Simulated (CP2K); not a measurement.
**InH2Br (SMILES [H][In]([H])[Br]): levels of theory compared**

Wanted: a comparison of 3 runs (HF/STO-3G, HF/3-21G, PBE/STO-3G) of InH2Br. 

The calculation is run with CP2K 2026.2.

## Step 1: The structure to begin with

The species is InH2Br (4 atoms), meant as a singlet with charge 0. SMILES: `[H][In]([H])[Br]`. The shape comes from GFN2-xTB, which is rough for such elements, and wasn't checked as a minimum.

Bond lengths: In1–Br4 2.455 Å, In1–H2 1.709 Å, In1–H3 1.708 Å. Angles: H2–In1–Br4 119.1°, H3–In1–Br4 119.2°, H2–In1–H3 121.7°.

## Step 2: Energy and gradient at HF/STO-3G (run 1)

qs.inp reads:

```
&GLOBAL
    PROJECT_NAME qs
    RUN_TYPE ENERGY_FORCE
    PRINT_LEVEL MEDIUM
&END GLOBAL

&FORCE_EVAL
    METHOD Quickstep
    &DFT
        BASIS_SET_FILE_NAME ./sto_3g.basis
        POTENTIAL_FILE_NAME POTENTIAL
        &QS
            METHOD GAPW
            EPS_DEFAULT 1.0E-10
        &END QS
        &MGRID
            CUTOFF 280
            REL_CUTOFF 50
            NGRIDS 4
        &END MGRID
        &POISSON
            PERIODIC NONE
            POISSON_SOLVER MULTIPOLE
        &END POISSON
        &SCF
            SCF_GUESS ATOMIC
            EPS_SCF 1.0E-07
            MAX_SCF 100
            ADDED_MOS 3
            &DIAGONALIZATION
                ALGORITHM STANDARD
            &END DIAGONALIZATION
            &MIXING
                METHOD DIRECT_P_MIXING
                ALPHA 0.4
            &END MIXING
        &END SCF
        &XC
            &XC_FUNCTIONAL NONE
            &END XC_FUNCTIONAL
            &HF
                FRACTION 1
                &SCREENING
                    EPS_SCHWARZ 1.0E-10
                &END SCREENING
                &MEMORY
                    MAX_MEMORY 1050
                &END MEMORY
            &END HF
        &END XC
        &PRINT
            &MOMENTS
                PERIODIC F
                REFERENCE COM
                MAX_MOMENT 1
            &END MOMENTS
            &MO ON
                ENERGIES T
                OCCUPATION_NUMBERS T
                NDIGITS 6
                &EACH
                    QS_SCF 0
                &END EACH
                ADD_LAST NUMERIC
            &END MO
            &LOWDIN ON
            &END LOWDIN
            &HIRSHFELD OFF
            &END HIRSHFELD
            &MO_MOLDEN ON
                NDIGITS 8
            &END MO_MOLDEN
        &END PRINT
    &END DFT
    &SUBSYS
        &CELL
            ABC 10 10.6 7
            PERIODIC NONE
        &END CELL
        &COORD
            UNIT bohr
            In     0.1905411     0.3215558    -0.0053668
            H      3.4184768     0.2219105     0.0215429
            H     -1.4207717     3.1172166    -0.0379835
            Br    -2.1882462    -3.6606641     0.0218074
        &END COORD
        &TOPOLOGY
            &CENTER_COORDINATES
            &END CENTER_COORDINATES
        &END TOPOLOGY
        &KIND In
            BASIS_SET STO-3G
            POTENTIAL ALL
            LEBEDEV_GRID 194
            RADIAL_GRID 100
            &POTENTIAL
                10 19 20
                0.50000000 0
            &END POTENTIAL
        &END KIND
        &KIND H
            BASIS_SET STO-3G
            POTENTIAL ALL
            LEBEDEV_GRID 194
            RADIAL_GRID 100
        &END KIND
        &KIND Br
            BASIS_SET STO-3G
            POTENTIAL ALL
            LEBEDEV_GRID 194
            RADIAL_GRID 100
        &END KIND
    &END SUBSYS
    &PRINT
        &FORCES ON
        &END FORCES
    &END PRINT
&END FORCE_EVAL
```

Run with:

```
$ OMP_NUM_THREADS=1 cp2k.psmp qs.inp > qs.out
```

What it wrote:

```text
CP2K| version string:                                       CP2K version 2026.2
[...]
 GLOBAL| Method name                                                        CP2K
[...]
 GLOBAL| Run type                                                   ENERGY_FORCE
[...]
 DFT| Spin restricted Kohn-Sham (RKS) calculation                            RKS
 DFT| Multiplicity                                                             1
[...]
 DFT| Charge                                                                   0
[...]
 QS| Method:                                                                GAPW
[...]
 QS| Density cutoff [a.u.]:                                                140.0
[...]
 QS| Relative density cutoff [a.u.]:                                        25.0
[...]
                             - Atoms:                                          4
[...]
                             - Spherical basis functions:                     47
[...]
 Number of electrons:                                                         86
[...]
     1 P_Mix/Diag. 0.40E+00    2.3     1.32761786     -8228.1957653078 -8.23E+03
[...]
    15 DIIS/Diag.  0.69E-07    0.2     0.00000004     -8228.7715468744  5.46E-12
  *** SCF run converged in    15 steps ***
[...]
  Overlap energy of the core charge distribution:               0.00000008176279
  Self energy of the core charge distribution:              -2048.57237786190353
  Core Hamiltonian energy:                                  -6915.33635836546273
  Hartree energy:                                             383.52132606569535
  Exchange-correlation energy:                                  0.00000000000000
  Hartree-Fock Exchange energy:                              -246.19360680074061
[...]
                     Mulliken Population Analysis
 #  Atom  Element  Kind  Atomic population                           Net charge
       1     In       1         48.304361                              0.695639
       2     H        2          1.183620                             -0.183620
       3     H        2          1.183723                             -0.183723
       4     Br       3         35.328296                             -0.328296
 # Total charge                             86.000000                  0.000000
[...]
  Dipole moment [Debye]
    X=  0.1176443E+01 Y=  0.1970934E+01 Z= -0.2621563E-01  Total=      2.2954920
  Decoupling Energy:                                              -0.0011446783
 ENERGY| Total FORCE_EVAL ( QS ) energy [hartree]          -8228.771546874449996
 FORCES| Atomic forces [hartree/bohr]
 FORCES|   Atom     x               y               z               |f|
 FORCES|      1  9.88300889E-03  1.67714728E-02  3.17237227E-04   1.94693812E-02
 FORCES|      2 -3.28017561E-02 -3.04808266E-03 -2.78426953E-04   3.29442489E-02
 FORCES|      3  1.26350343E-02 -2.99671201E-02  2.04394247E-04   3.25225177E-02
 FORCES|      4  1.02243824E-02  1.69983458E-02  7.23602630E-07   1.98363745E-02
 FORCES| Sum    -5.93304612E-05  7.54615763E-04  2.43928123E-04
 FORCES| Total atomic force                                       7.95277300E-04
[...]
```

It took 23 s on 1 thread of Intel Xeon 6975P-C (Granite Rapids), shared host; peak memory 0.49 GiB.

## Step 3: Energy and forces at HF/3-21G (run 2)

job.inp reads:

```
&global
  project_name job
  run_type ENERGY_FORCE
  print_level MEDIUM
&end global

&force_eval
  method QS
  &dft
    basis_set_file_name ./3_21g.basis
    potential_file_name POTENTIAL
    &qs
      method GAPW
      eps_default 1.0E-10
    &end qs
    # real-space grids
    &mgrid
      cutoff 280
      rel_cutoff 50
      ngrids 4
    &end mgrid
    &poisson
      periodic NONE
      poisson_solver MULTIPOLE
    &end poisson
    &scf
      scf_guess ATOMIC
      eps_scf 1.0E-06
      max_scf 50
      &ot
        minimizer DIIS
        preconditioner FULL_ALL
      &end ot
      &outer_scf
        eps_scf 1.0E-06
        max_scf 5
      &end outer_scf
    &end scf
    # exchange and correlation
    &xc
      &xc_functional NONE
      &end xc_functional
      &hf
        fraction 1
        &screening
          eps_schwarz 1.0E-10
        &end screening
        &memory
          max_memory 1050
        &end memory
      &end hf
    &end xc
    &print
      &moments
        periodic F
        reference COM
        max_moment 1
      &end moments
      &mo_cubes
        nlumo 3
        nhomo -1
        write_cube F
      &end mo_cubes
      &lowdin ON
      &end lowdin
      &hirshfeld OFF
      &end hirshfeld
    &end print
  &end dft
  &subsys
    # box in angstrom
    &cell
      abc 10 10.6 7
      periodic NONE
    &end cell
    &coord
      In     0.100830     0.170160    -0.002840
      H      1.808980     0.117430     0.011400
      H     -0.751840     1.649560    -0.020100
      Br    -1.157970    -1.937140     0.011540
    &end coord
    &topology
      &center_coordinates
      &end center_coordinates
    &end topology
    &kind In
      basis_set 3-21G
      potential ALL
      lebedev_grid 194
      radial_grid 100
      &potential
        10 19 20
        0.50000000 0
      &end potential
    &end kind
    &kind H
      basis_set 3-21G
      potential ALL
      lebedev_grid 194
      radial_grid 100
    &end kind
    &kind Br
      basis_set 3-21G
      potential ALL
      lebedev_grid 194
      radial_grid 100
    &end kind
  &end subsys
  # extra output
  &print
    &forces ON
    &end forces
  &end print
&end force_eval
```

Run with:

```
$ OMP_NUM_THREADS=1 cp2k.psmp -i job.inp -o job.out
```

What it wrote (excerpt; [...] marks lines left out):

```text
CP2K| version string:                                       CP2K version 2026.2
[...]
 GLOBAL| Method name                                                        CP2K
[...]
 GLOBAL| Run type                                                   ENERGY_FORCE
[...]
 DFT| Spin restricted Kohn-Sham (RKS) calculation                            RKS
 DFT| Multiplicity                                                             1
[...]
 DFT| Charge                                                                   0
[...]
 QS| Method:                                                                GAPW
[...]
 QS| Density cutoff [a.u.]:                                                140.0
[...]
 QS| Relative density cutoff [a.u.]:                                        25.0
[...]
                             - Atoms:                                          4
[...]
                             - Spherical basis functions:                     57
[...]
 Number of electrons:                                                         86
[...]
     1 OT DIIS     0.15E+00    2.6     0.80072746     -8095.6551127503 -8.10E+03
[...]
     7 OT DIIS     0.15E+00    0.2     0.00000093     -8275.9714881457 -1.26E-08
  *** SCF run converged in     7 steps ***
[...]
  Overlap energy of the core charge distribution:               0.00000008176279
  Self energy of the core charge distribution:              -2048.57237786190353
  Core Hamiltonian energy:                                  -6982.07536261007226
  Hartree energy:                                             394.00783071633043
  Exchange-correlation energy:                                  0.00000000000000
  Hartree-Fock Exchange energy:                              -244.18461737061187
[...]
                     Mulliken Population Analysis
 #  Atom  Element  Kind  Atomic population                           Net charge
       1     In       1         48.120896                              0.879104
       2     H        2          1.214918                             -0.214918
       3     H        2          1.215588                             -0.215588
       4     Br       3         35.448598                             -0.448598
[...]
  Dipole moment [Debye]
    X=  0.1361722E+01 Y=  0.2273549E+01 Z= -0.2829222E-01  Total=      2.6503040
[...]
 HOMO - LUMO gap [eV] :   10.976634
[...]
 ENERGY| Total FORCE_EVAL ( QS ) energy [hartree]          -8275.971488121742368
[...]
```

Run time: 28 s. Hardware: 1 thread of Intel Xeon 6975P-C (Granite Rapids), shared host; peak memory 0.5 GiB.

## Step 4: Energy and forces at PBE/STO-3G (run 3)

gas.inp reads:

```
&global
  project gas
  run_type ENERGY_FORCE
  print_level MEDIUM
&end global
&force_eval
  method QUICKSTEP
  &dft
    basis_set_file_name ./sto_3g.basis
    potential_file_name POTENTIAL
    &qs
      method GAPW
      eps_default 1.0E-10
    &end qs
    &mgrid
      cutoff 280
      rel_cutoff 50
      ngrids 4
    &end mgrid
    &poisson
      periodic NONE
      poisson_solver MULTIPOLE
    &end poisson
    &scf
      scf_guess ATOMIC
      eps_scf 1.0E-07
      max_scf 100
      added_mos 10
      &diagonalization
        algorithm STANDARD
      &end diagonalization
      &mixing
        method PULAY_MIXING
        alpha 0.2
        nbuffer 4
      &end mixing
    &end scf
    &xc
      &xc_functional
        &gga_x_pbe
        &end gga_x_pbe
        &gga_c_pbe
        &end gga_c_pbe
      &end xc_functional
    &end xc
    &print
      &moments
        periodic F
        reference COM
        max_moment 1
      &end moments
      &mo ON
        energies T
        occupation_numbers T
        ndigits 6
        &each
          qs_scf 0
        &end each
        add_last NUMERIC
      &end mo
      &lowdin ON
      &end lowdin
      &hirshfeld OFF
      &end hirshfeld
    &end print
  &end dft
  &subsys
    &cell
      abc 10 10.6 7
      periodic NONE
    &end cell
    &coord
      In     4.775325     5.613950     3.501440
      H      6.483475     5.561220     3.515680
      H      3.922655     7.093350     3.484180
      Br     3.516525     3.506650     3.515820
    &end coord
    &kind In
      basis_set STO-3G
      potential ALL
      lebedev_grid 194
      radial_grid 100
      &potential
        10 19 20
        0.50000000 0
      &end potential
    &end kind
    &kind H
      basis_set STO-3G
      potential ALL
      lebedev_grid 194
      radial_grid 100
    &end kind
    &kind Br
      basis_set STO-3G
      potential ALL
      lebedev_grid 194
      radial_grid 100
    &end kind
  &end subsys
  &print
    &forces ON
    &end forces
  &end print
&end force_eval
```

Run with:

```
$ OMP_NUM_THREADS=1 cp2k.psmp -i gas.inp -o gas.out
```

What it wrote (excerpt; [...] marks lines left out):

```text
CP2K| version string:                                       CP2K version 2026.2
[...]
 GLOBAL| Method name                                                        CP2K
[...]
 GLOBAL| Run type                                                   ENERGY_FORCE
[...]
 DFT| Spin restricted Kohn-Sham (RKS) calculation                            RKS
 DFT| Multiplicity                                                             1
[...]
 DFT| Charge                                                                   0
[...]
 FUNCTIONAL| GGA_X_PBE:
[...]
 FUNCTIONAL| GGA_C_PBE:
[...]
 QS| Method:                                                                GAPW
[...]
 QS| Density cutoff [a.u.]:                                                140.0
[...]
 QS| Relative density cutoff [a.u.]:                                        25.0
[...]
                             - Atoms:                                          4
[...]
                             - Spherical basis functions:                     47
[...]
 Number of electrons:                                                         86
[...]
     1 NoMix/Diag. 0.20E+00    0.7     1.13151410     -8230.7438355978 -8.23E+03
[...]
    17 Pulay/Diag. 0.20E+00    0.8     0.00000005     -8231.0663007982  1.80E-07
  *** SCF run converged in    17 steps ***
[...]
  Overlap energy of the core charge distribution:               0.00000008176279
  Self energy of the core charge distribution:              -2048.57237786190353
  Core Hamiltonian energy:                                  -6915.05750634690503
  Hartree energy:                                             384.58385318614086
  Exchange-correlation energy:                                -27.93518888167770
[...]
                     Mulliken Population Analysis
 #  Atom  Element  Kind  Atomic population                           Net charge
       1     In       1         48.550363                              0.449637
       2     H        2          1.122880                             -0.122880
       3     H        2          1.123192                             -0.123192
       4     Br       3         35.203565                             -0.203565
 # Total charge                             86.000000                 -0.000000
[...]
 ENERGY| Total FORCE_EVAL ( QS ) energy [hartree]          -8231.066300676762694
[...]
```

It took 15 s on 1 thread of Intel Xeon 6975P-C (Granite Rapids), shared host; peak memory 0.64 GiB.

## Step 5: The series

| run | level | SCF convergence threshold | iteration cap | energy (Eh) | dipole moment (D) | HOMO energy (eV) | LUMO energy (eV) | wall time |
| --- | --- | --- | --- | --- | --- | --- | --- | --- |
| 1 | HF/STO-3G | 1e-07 | 100 | -8228.771547 | 2.30 | -7.54 | 5.25 | 23 s |
| 2 | HF/3-21G | 1e-06 | 50 | -8275.971488 | 2.65 | -10.44 | 0.53 | 28 s |
| 3 | PBE/STO-3G | 1e-07 | 100 | -8231.066301 | 1.27 | -2.86 | 0.62 | 15 s |

## Step 6: Results

| quantity | value |
| --- | --- |
| run 3: total energy | -8231.06630 Eh |
| run 3: dipole moment | 1.27 D |
| run 3: HOMO energy | -2.86 eV |
| run 3: LUMO energy | 0.62 eV |
| run 3: HOMO–LUMO gap | 3.48 eV |
| run 3: largest force on an atom | 2.054 eV/Å |

In words: The dipole moment (its size) runs from 1.27 D (PBE/STO-3G) to 2.65 D (HF/3-21G). The two ends differ in method and basis. The HOMO–LUMO gap runs from 3.48 eV (PBE/STO-3G) to 12.79 eV (HF/STO-3G). Exact exchange widens orbital gaps. In runs 1, 3 the basis is minimal, so the values are rough. In runs 1, 2, 3 relativity is left out where basis or elements ask for it. All runs together took 65 s, the longest 28 s.
